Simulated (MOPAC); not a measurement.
# TaNH2OF2 (SMILES [NH]=[Ta]([OH])([F])[F]): PM6, part 2 of 2

MOPAC 23.2.5. Earlier steps stand in the parts before.

**3. The doublet cation: a single-point energy at PM6**

input.mop reads:

```
DISP 1SCF CHARGE=1 PM6 AUX(PRECISION=6) T=10M THREADS=1
F2H2NOTa

N     -0.627169 +1     0.817469 +1     0.564362 +1
Ta    -0.007787 +1    -0.193047 +1    -0.516857 +1
O      1.259689 +1    -0.993921 +1     0.573893 +1
F     -1.583485 +1    -1.164173 +1    -0.995276 +1
F      0.554071 +1     1.058379 +1    -1.848417 +1
H     -1.419902 +1     1.409535 +1     0.117721 +1
H      1.818414 +1    -1.284617 +1     1.217168 +1
```

Run with:

```console
$ mopac input.mop
```

input.out:

```text
MOPAC v23.2.5
PM6 CALCULATION RESULTS

 *  PM6        - The PM6 Hamiltonian to be used
 *
 *
 *
 *                 CHARGE ON SYSTEM = +1
 *
 *
 *
 *  1SCF       - DO 1 SCF AND THEN STOP
 *  THREADS=1  - MULTI-THREADING NOT USED
 *  AUX        - OUTPUT AUXILIARY INFORMATION
 *  DISP       - PRINT DISPERSION AND HYDROGEN BOND ENERGIES
DISP 1SCF CHARGE=1 PM6 AUX(PRECISION=6) T=10M THREADS=1
 F2H2NOTa

   ATOM   CHEMICAL          X               Y               Z
  NUMBER   SYMBOL      (ANGSTROMS)     (ANGSTROMS)     (ANGSTROMS)

     1       N         -0.62716900  *   0.81746900  *   0.56436200  *
     2      Ta         -0.00778700  *  -0.19304700  *  -0.51685700  *
     3       O          1.25968900  *  -0.99392100  *   0.57389300  *
     4       F         -1.58348500  *  -1.16417300  *  -0.99527600  *
     5       F          0.55407100  *   1.05837900  *  -1.84841700  *
     6       H         -1.41990200  *   1.40953500  *   0.11772100  *
     7       H          1.81841400  *  -1.28461700  *   1.21716800  *

          CARTESIAN COORDINATES

    NO.       ATOM           X           Y           Z

     1         N         -0.6272      0.8175      0.5644
     2        Ta         -0.0078     -0.1930     -0.5169
     3         O          1.2597     -0.9939      0.5739
     4         F         -1.5835     -1.1642     -0.9953
     5         F          0.5541      1.0584     -1.8484
     6         H         -1.4199      1.4095      0.1177
     7         H          1.8184     -1.2846      1.2172

           Empirical Formula: H2 N O Ta F2  =     7 atoms

      MOLECULAR POINT GROUP   :   Cs

          UHF CALCULATION, NO. OF ALPHA ELECTRONS =   16
                           NO. OF BETA  ELECTRONS =   15

 -------------------------------------------------------------------------------
 DISP 1SCF CHARGE=1 PM6 AUX(PRECISION=6) T=10M THREADS=1
 F2H2NOTa

     1SCF WAS SPECIFIED, SO BFGS WAS NOT USED
     SCF FIELD WAS ACHIEVED

                              PM6 CALCULATION

          FINAL HEAT OF FORMATION =        -51.11019 KCAL/MOL =    -213.84503 KJ/MOL

          TOTAL ENERGY            =     -36146.67714 KCAL/MOL = ELECTRONIC ENERGY + CORE-CORE REPULSION
          ENERGY OF ATOMS         =      36095.56695 KCAL/MOL
                              SUM =        -51.11019 KCAL/MOL
          DISPERSION ENERGY       =          0.00000 KCAL/MOL
                              SUM =        -51.11019 KCAL/MOL = FINAL HEAT OF FORMATION

          TOTAL ENERGY            =      -1567.46828 EV
          ELECTRONIC ENERGY       =      -3696.08954 EV
          CORE-CORE REPULSION     =       2128.62127 EV
          COSMO AREA              =        113.31 SQUARE ANGSTROMS
          COSMO VOLUME            =        101.61 CUBIC ANGSTROMS

          IONIZATION POTENTIAL    =         16.109792 EV
          ALPHA SOMO LUMO (EV)    =        -16.507 -5.002
          BETA  SOMO LUMO (EV)    =        -16.110 -9.312
          NO. OF ALPHA ELECTRONS  =         16
          NO. OF BETA  ELECTRONS  =         15
          MOLECULAR WEIGHT        =        250.9666         POINT GROUP:  Cs

          MOLECULAR DIMENSIONS (Angstroms)

            Atom       Atom       Distance
            H     7    H     6     4.35361
            F     5    F     4     3.19949
            F     4    N     1     2.16810

          SCF CALCULATIONS        =          1

          WALL-CLOCK TIME         =      0.008 SECONDS
          COMPUTATION TIME        =      0.013 SECONDS

   ATOM   CHEMICAL          X               Y               Z
  NUMBER   SYMBOL      (ANGSTROMS)     (ANGSTROMS)     (ANGSTROMS)

     1       N         -0.62716900  *   0.81746900  *   0.56436200  *
     2      Ta         -0.00778700  *  -0.19304700  *  -0.51685700  *
     3       O          1.25968900  *  -0.99392100  *   0.57389300  *
     4       F         -1.58348500  *  -1.16417300  *  -0.99527600  *
     5       F          0.55407100  *   1.05837900  *  -1.84841700  *
     6       H         -1.41990200  *   1.40953500  *   0.11772100  *
     7       H          1.81841400  *  -1.28461700  *   1.21716800  *

                             CARTESIAN COORDINATES

   1    N       -0.627169000     0.817469000     0.564362000
   2   Ta       -0.007787000    -0.193047000    -0.516857000
   3    O        1.259689000    -0.993921000     0.573893000
   4    F       -1.583485000    -1.164173000    -0.995276000
   5    F        0.554071000     1.058379000    -1.848417000
   6    H       -1.419902000     1.409535000     0.117721000
   7    H        1.818414000    -1.284617000     1.217168000

           Empirical Formula: H2 N O Ta F2  =     7 atoms

      MOLECULAR POINT GROUP   :   Cs

          ALPHA EIGENVALUES
 -44.17171 -43.65326 -35.10745 -33.24384 -23.52308 -22.81097 -21.59778 -20.26352
 -20.02264 -18.33478 -18.10122 -17.71159 -17.14697 -16.86469 -16.74574 -16.50730
  -5.00188  -2.90971  -2.44996  -1.72629  -1.46659  -1.08638  -0.22124   1.97881
  39.55686  39.62853  39.69316

           BETA EIGENVALUES
 -43.68252 -43.14693 -34.69245 -32.11851 -23.32953 -22.57979 -20.79429 -20.09655
 -19.77346 -18.61373 -18.09483 -17.83176 -16.91304 -16.30491 -16.10979  -9.31185
  -4.76107  -2.83671  -1.90597  -1.68635  -0.83790  -0.83593   0.08840   1.97752
  39.34320  39.51381  39.60132

              NET ATOMIC CHARGES AND DIPOLE CONTRIBUTIONS

  ATOM NO.   TYPE          CHARGE      No. of ELECS.   s-Pop       p-Pop       d-Pop
    1          N           0.126709        4.8733     1.62594     3.24735
    2         Ta           1.255427        3.7446     0.84930     0.01261     2.88266
    3          O          -0.422083        6.4221     1.61708     4.80500
    4          F          -0.288020        7.2880     1.95249     5.33553
    5          F          -0.289099        7.2891     1.95246     5.33663
    6          H           0.284092        0.7159     0.71591
    7          H           0.332974        0.6670     0.66703
 DIPOLE           X         Y         Z       TOTAL
 POINT-CHG.    -0.415     2.148     4.585     5.080
 HYBRID         0.050    -0.322    -0.718     0.788
 SUM           -0.365     1.826     3.868     4.292

          ATOMIC ORBITAL ELECTRON POPULATIONS

     Atom    s        px        py        pz      x^2-y^2     xz        z^2       yz        xy
    1  N   1.62594   1.02452   1.02475   1.19807
    2 Ta   0.84930   0.00318   0.00444   0.00498   0.63769   0.57763   0.61223   0.53701   0.51810
    3  O   1.61708   1.57237   1.67245   1.56018
    4  F   1.95249   1.67000   1.83631   1.82922
    5  F   1.95246   1.86901   1.65415   1.81348
    6  H   0.71591
    7  H   0.66703

                    (SZ)    =    0.500000
                    (S**2)  =    0.772147

          ATOMIC ORBITAL SPIN POPULATIONS

    Atom   Total    s     px     py     pz   x^2-y^2  xz     z^2    yz     xy
         Atomic
    1  N  0.7650  0.031  0.300  0.329  0.106
    2 Ta -0.1356 -0.061  0.000  0.000  0.000 -0.021 -0.017 -0.021 -0.015 -0.002
    3  O  0.0114 -0.001  0.007  0.007 -0.001
    4  F  0.1991  0.001  0.130  0.032  0.037
    5  F  0.1974  0.001  0.017  0.176  0.003
    6  H -0.0335 -0.033
    7  H -0.0038 -0.004

 *                    *
 * JOB ENDED NORMALLY *
 *                    *

 TOTAL JOB TIME:             0.02 SECONDS

 == MOPAC DONE ==
```

Run time: 0.04 s. Hardware: 1 thread of Arm Neoverse V1, shared host.

**4. Summary of results**

The summary covers parts 1 to 2.

At PM6:

```
                                          quantity            value
                     run 2, PM6: heat of formation  -276.5 kcal/mol
            run 2, PM6: lowest harmonic wavenumber          85 cm⁻¹
           run 2, PM6: highest harmonic wavenumber        2639 cm⁻¹
                     run 2, PM6: zero-point energy      70.0 kJ/mol
                      doublet cation: total energy     -57.60340 Eh
        doublet cation: HOMO energy (over α and β)        -16.11 eV
        doublet cation: LUMO energy (over α and β)         -9.31 eV
                 doublet cation: heat of formation   -51.1 kcal/mol
                              doublet cation: ⟨S²⟩            0.772
vertical ionisation energy (to the doublet cation)         9.775 eV
```

What this shows: Removing an electron at fixed nuclei costs 9.78 eV (225 kcal/mol). All 15 modes (run 2, PM6) are real, so the shape is a minimum at this level.
